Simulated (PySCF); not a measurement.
# CH5NOSi: NMR shifts, electronic excitations and K edges in gas and solvents, part 2 of 2

PySCF 2.14.0. Atoms count from 0. Earlier steps stand in the parts before.

## Step 6: TDDFT and polarisability: PBE0/def2-SVPD in acetone

The job: settings as JSON, then the geometry in Å.

```
{"job": {"kind": "uv", "xc": "PBE0", "basis": "def2-SVPD", "solvent": "acetone", "nstates": 6, "ntriplets": 0}, "charge": 0, "multiplicity": 1}
N     -1.474080    -0.360572    -0.377243
C     -0.548625    -0.032738     0.559146
O     -0.826316     0.204255     1.718802
Si     1.306198     0.058962     0.029856
H     -1.221172    -0.549447    -1.336477
H     -2.450315    -0.411277    -0.104060
H      1.496945    -0.232672    -1.427945
H      2.057374    -0.942266     0.837488
H      1.794170     1.433800     0.329704
```

Method: TDDFT PBE0/def2-SVPD, vertical, IEF-PCM acetone (non-equilibrium linear response), core orbitals frozen in the response.

Standard output:

```text
coarse grid: 7960 points
cycle   1  E = -459.9138842716  dE =  3.568e-01  |g| = 7.290e-01  |ddm| = 3.327e+00
cycle   2  E = -459.5325383800  dE =  3.813e-01  |g| = 1.545e+00  |ddm| = 1.951e+00
cycle   3  E = -460.0182763423  dE = -4.857e-01  |g| = 1.250e-01  |ddm| = 1.374e+00
cycle   4  E = -460.0204997155  dE = -2.223e-03  |g| = 7.464e-02  |ddm| = 1.583e-01
cycle   5  E = -460.0216553849  dE = -1.156e-03  |g| = 7.869e-03  |ddm| = 6.515e-02
cycle   6  E = -460.0216692861  dE = -1.390e-05  |g| = 3.149e-03  |ddm| = 1.312e-02
cycle   7  E = -460.0216717886  dE = -2.503e-06  |g| = 5.095e-04  |ddm| = 3.810e-03
final grid: 72200 points
cycle   8  E = -460.0808564999  dE = -1.769e-06  |g| = 9.753e-03  |ddm| = 3.881e-02
cycle   9  E = -460.0808024250  dE =  5.407e-05  |g| = 1.927e-02  |ddm| = 2.221e-02
cycle  10  E = -460.0808752610  dE = -7.284e-05  |g| = 8.681e-04  |ddm| = 1.494e-02
cycle  11  E = -460.0808754326  dE = -1.716e-07  |g| = 8.350e-05  |ddm| = 8.917e-04
cycle  12  E = -460.0808754338  dE = -1.198e-09  |g| = 6.585e-05  |ddm| = 1.749e-04
cycle  13  E = -460.0808754347  dE = -9.170e-10  |g| = 1.325e-05  |ddm| = 6.893e-05
converged SCF energy = -460.0808754347

Static polarisability (au): isotropic 71.468, principal 57.004 77.778 79.621

Singlet excitations
state   eV       nm        f      main configurations
  1   5.0064    247.7   0.00265   H->L 0.97
  2   6.6369    186.8   0.00180   H->L+1 0.89, H-1->L 0.09
  3   6.8623    180.7   0.10066   H-1->L 0.66, H->L+3 0.18
  4   7.1669    173.0   0.23201   H->L+2 0.85, H-1->L 0.08
  5   7.4060    167.4   0.00406   H-1->L+1 0.96
  6   7.4752    165.9   0.12938   H->L+3 0.72
```

It took 9.2 s on 1 thread, shared host.

In short: HOMO -7.36 eV, LUMO -0.38 eV; lowest singlet 5.01 eV.

## Step 7: TDDFT and polarisability: PBE0/def2-SVPD in tetrahydrofuran

Settings changed since step 6:

```diff
@@ -1,2 +1,2 @@
-{"job": {"kind": "uv", "xc": "PBE0", "basis": "def2-SVPD", "solvent": "acetone", "nstates": 6, "ntriplets": 0}, "charge": 0, "multiplicity": 1}
+{"job": {"kind": "uv", "xc": "PBE0", "basis": "def2-SVPD", "solvent": "tetrahydrofuran", "nstates": 6, "ntriplets": 0}, "charge": 0, "multiplicity": 1}
 N     -1.474080    -0.360572    -0.377243
```

Level: TDDFT PBE0/def2-SVPD, vertical, IEF-PCM tetrahydrofuran (non-equilibrium linear response), core orbitals frozen in the response.

Standard output:

```text
coarse grid: 7960 points
cycle   1  E = -459.9102292507  dE =  3.604e-01  |g| = 7.325e-01  |ddm| = 3.327e+00
cycle   2  E = -459.5055599571  dE =  4.047e-01  |g| = 1.580e+00  |ddm| = 1.980e+00
cycle   3  E = -460.0164377069  dE = -5.109e-01  |g| = 1.261e-01  |ddm| = 1.413e+00
cycle   4  E = -460.0186497227  dE = -2.212e-03  |g| = 7.715e-02  |ddm| = 1.615e-01
cycle   5  E = -460.0198854680  dE = -1.236e-03  |g| = 8.092e-03  |ddm| = 6.695e-02
cycle   6  E = -460.0199000498  dE = -1.458e-05  |g| = 3.311e-03  |ddm| = 1.353e-02
cycle   7  E = -460.0199028222  dE = -2.772e-06  |g| = 5.648e-04  |ddm| = 4.010e-03
final grid: 72200 points
cycle   8  E = -460.0790939835  dE = -1.323e-06  |g| = 9.896e-03  |ddm| = 3.890e-02
cycle   9  E = -460.0790368946  dE =  5.709e-05  |g| = 1.972e-02  |ddm| = 2.255e-02
cycle  10  E = -460.0791132729  dE = -7.638e-05  |g| = 9.006e-04  |ddm| = 1.524e-02
cycle  11  E = -460.0791134572  dE = -1.843e-07  |g| = 8.558e-05  |ddm| = 9.211e-04
cycle  12  E = -460.0791134585  dE = -1.249e-09  |g| = 6.700e-05  |ddm| = 1.758e-04
cycle  13  E = -460.0791134594  dE = -9.545e-10  |g| = 1.387e-05  |ddm| = 7.050e-05
converged SCF energy = -460.0791134594

Static polarisability (au): isotropic 68.774, principal 54.540 74.478 77.305

Singlet excitations
state   eV       nm        f      main configurations
  1   4.9776    249.1   0.00273   H->L 0.97
  2   6.5963    188.0   0.00141   H->L+1 0.90, H-1->L 0.09
  3   6.8531    180.9   0.09616   H-1->L 0.65, H->L+3 0.19
  4   7.1241    174.0   0.24522   H->L+2 0.85, H-1->L 0.09
  5   7.3782    168.0   0.00506   H-1->L+1 0.96
  6   7.4556    166.3   0.12440   H->L+3 0.72, H-1->L 0.09
```

It took 11 s on 1 thread, shared host.

This run: HOMO -7.33 eV, LUMO -0.38 eV; lowest singlet 4.98 eV.

## Step 8: Core excitations: BHandHLYP/def2-SVPD+aug-pcX-1+pcseg-1

Settings changed since step 7:

```diff
@@ -1,2 +1,2 @@
-{"job": {"kind": "uv", "xc": "PBE0", "basis": "def2-SVPD", "solvent": "tetrahydrofuran", "nstates": 6, "ntriplets": 0}, "charge": 0, "multiplicity": 1}
+{"job": {"kind": "xas", "xc": "BHandHLYP", "basis": {"default": "aug-pcX-1", "H": "pcseg-1", "Si": "def2-SVPD"}}, "charge": 0, "multiplicity": 1}
 N     -1.474080    -0.360572    -0.377243
```

Level: core-valence-separated TDA BHandHLYP/aug-pcX-1 H:pcseg-1 Si:def2-SVPD, K edges, non-relativistic, gas phase.

Standard output:

```text
coarse grid: 7960 points
cycle   1  E = -460.2042864510  dE =  4.097e-01  |g| = 7.818e-01  |ddm| = 2.825e+00
cycle   2  E = -459.9748310813  dE =  2.295e-01  |g| = 1.372e+00  |ddm| = 1.655e+00
cycle   3  E = -460.3316020177  dE = -3.568e-01  |g| = 7.806e-02  |ddm| = 1.218e+00
cycle   4  E = -460.3324962870  dE = -8.943e-04  |g| = 5.515e-02  |ddm| = 1.019e-01
cycle   5  E = -460.3330914663  dE = -5.952e-04  |g| = 5.982e-03  |ddm| = 4.495e-02
cycle   6  E = -460.3331070100  dE = -1.554e-05  |g| = 2.132e-03  |ddm| = 1.338e-02
cycle   7  E = -460.3331090768  dE = -2.067e-06  |g| = 9.634e-04  |ddm| = 6.339e-03
final grid: 72200 points
cycle   8  E = -460.3779842744  dE = -3.608e-05  |g| = 2.767e-03  |ddm| = 1.341e-02
cycle   9  E = -460.3779837407  dE =  5.338e-07  |g| = 3.219e-03  |ddm| = 4.035e-03
cycle  10  E = -460.3779856547  dE = -1.914e-06  |g| = 5.636e-04  |ddm| = 2.282e-03
cycle  11  E = -460.3779857055  dE = -5.084e-08  |g| = 2.615e-04  |ddm| = 5.670e-04
cycle  12  E = -460.3779857185  dE = -1.300e-08  |g| = 4.057e-05  |ddm| = 2.056e-04
cycle  13  E = -460.3779857191  dE = -5.250e-10  |g| = 2.136e-05  |ddm| = 6.436e-05
converged SCF energy = -460.3779857191

C K edge
   eV          f      from atoms
  284.306   0.07808   C1
  288.237   0.02751   C1
  288.879   0.00428   C1
  289.700   0.00786   C1
  289.763   0.00180   C1
  290.037   0.00214   C1
  290.348   0.00095   C1
  290.894   0.00007   C1

N K edge
   eV          f      from atoms
  399.496   0.02451   N0
  400.144   0.01340   N0
  401.034   0.03397   N0
  402.520   0.00519   N0
  402.705   0.00430   N0
  402.870   0.00663   N0
  403.334   0.00020   N0
  403.603   0.00183   N0

O K edge
   eV          f      from atoms
  529.191   0.04159   O2
  532.862   0.00441   O2
  533.538   0.00504   O2
  533.770   0.00090   O2
  534.243   0.00575   O2
  534.361   0.00001   O2
  534.401   0.00094   O2
  534.775   0.00398   O2
```

Run time: 9.2 s. Hardware: 1 thread, shared host.

## Step 9: Comparing the runs: NMR shifts

Shifts (ppm), means over like atoms, with basis size and wall time:

```
                             run     C1    H4    H6     N0     O2    Si3  functions   time
        PBE0/pcSseg-1 in acetone  182.4  5.86  3.97  149.4  462.8  -84.7        100   11 s
PBE0/pcSseg-1 in tetrahydrofuran  181.7  5.74  3.97  147.5  468.9  -85.1        100  6.7 s
```

The continuum's effect on the ground state:

```
        solvent      ε  polarisation energy (Eh)  μ (D)
tetrahydrofuran   7.43                   -0.0123   4.53
        acetone  20.49                   -0.0146   4.70
```

## Step 10: Run by run: electronic excitations

Excitations and ground-state properties, with basis size and wall time:

```
                              run  lowest singlet (eV)  brightest (eV)      f  gap (eV)  α (Å³)  μ (D)  functions   time
                   PBE0/def2-SVPD                 4.82            6.99  0.192      6.79    8.10   3.65        127   11 s
        PBE0/def2-SVPD in acetone                 5.01            7.17  0.232      6.97   10.59   4.95        127  9.2 s
PBE0/def2-SVPD in tetrahydrofuran                 4.98            7.12  0.245      6.95   10.19   4.75        127   11 s
```

The continuum's effect on the ground state:

```
        solvent      ε  polarisation energy (Eh)  μ (D)
tetrahydrofuran   7.43                   -0.0130   4.75
        acetone  20.49                   -0.0156   4.95
```

## Step 11: What came out

What follows sums up all 2 parts.

| quantity | value |
| --- | --- |
| point group | Cs |
| rotational constants (main isotopes) | 10.19, 4.33, 3.15 GHz |
| 13C shifts against TMS (PBE0/pcSseg-1, acetone) | 182.4 ppm |
| 1H shifts against TMS (PBE0/pcSseg-1, acetone, means over atoms taken as alike) | 5.86, 3.97 ppm |
| 15N shifts against NH3 (PBE0/pcSseg-1, acetone) | 149.4 ppm |
| 17O shifts against H2O (PBE0/pcSseg-1, acetone) | 462.8 ppm |
| 29Si shifts against TMS (PBE0/pcSseg-1, acetone) | -84.7 ppm |
| lowest singlet (PBE0/def2-SVPD) | 4.82 eV (257 nm), f = 0.002 |
| brightest single state of those computed | state 4, 6.99 eV, f = 0.192 |
| C K edge | first line 284.31 eV, strongest 284.31 eV (f = 0.078) |
| N K edge | first line 399.50 eV, strongest 401.03 eV (f = 0.034) |
| O K edge | first line 529.19 eV, strongest 529.19 eV (f = 0.042) |
| range of the shift of O2 | 462.8 to 468.9 ppm |
| range of the lowest singlet | 4.82 to 5.01 eV |

Relaxing lowered the energy by 0.046 eV in 4 steps; the close pair that moved most is Si3–H7, from 1.459 to 1.490 Å. At PBE0/pcSseg-1: The largest span, 805 ppm, is at O2, where the paramagnetic term is -522 ppm. The first singlet state (HOMO→LUMO 0.97) lies at 4.82 eV and is weak; of the 6 states computed, the strongest absorption comes from state 4 at 6.99 eV. At the C edge the strongest single line lifts a 1s electron of C1 into LUMO+1 (weight 0.71), and it is the first line. At the N edge the strongest single line lifts a 1s electron of N0 into several orbitals, led by LUMO+2 (weight 0.41), 1.5 eV above the first line. At the O edge the strongest single line lifts a 1s electron of O2 into LUMO+1 (weight 0.75), and it is the first line. Absolute edge energies from this method are off by several eV; spacings are better. Across the 2 runs the shift of O2 moves most, between 462.8 (PBE0/pcSseg-1 in acetone) and 468.9 ppm (PBE0/pcSseg-1 in tetrahydrofuran). The continuum holds electrostatics alone: no hydrogen bonds to the solvent, and the gas-phase geometry is kept. The lowest singlet runs from 4.82 eV (PBE0/def2-SVPD) to 5.01 eV (PBE0/def2-SVPD in acetone), while the orbital gap spans 6.79 to 6.97 eV. 
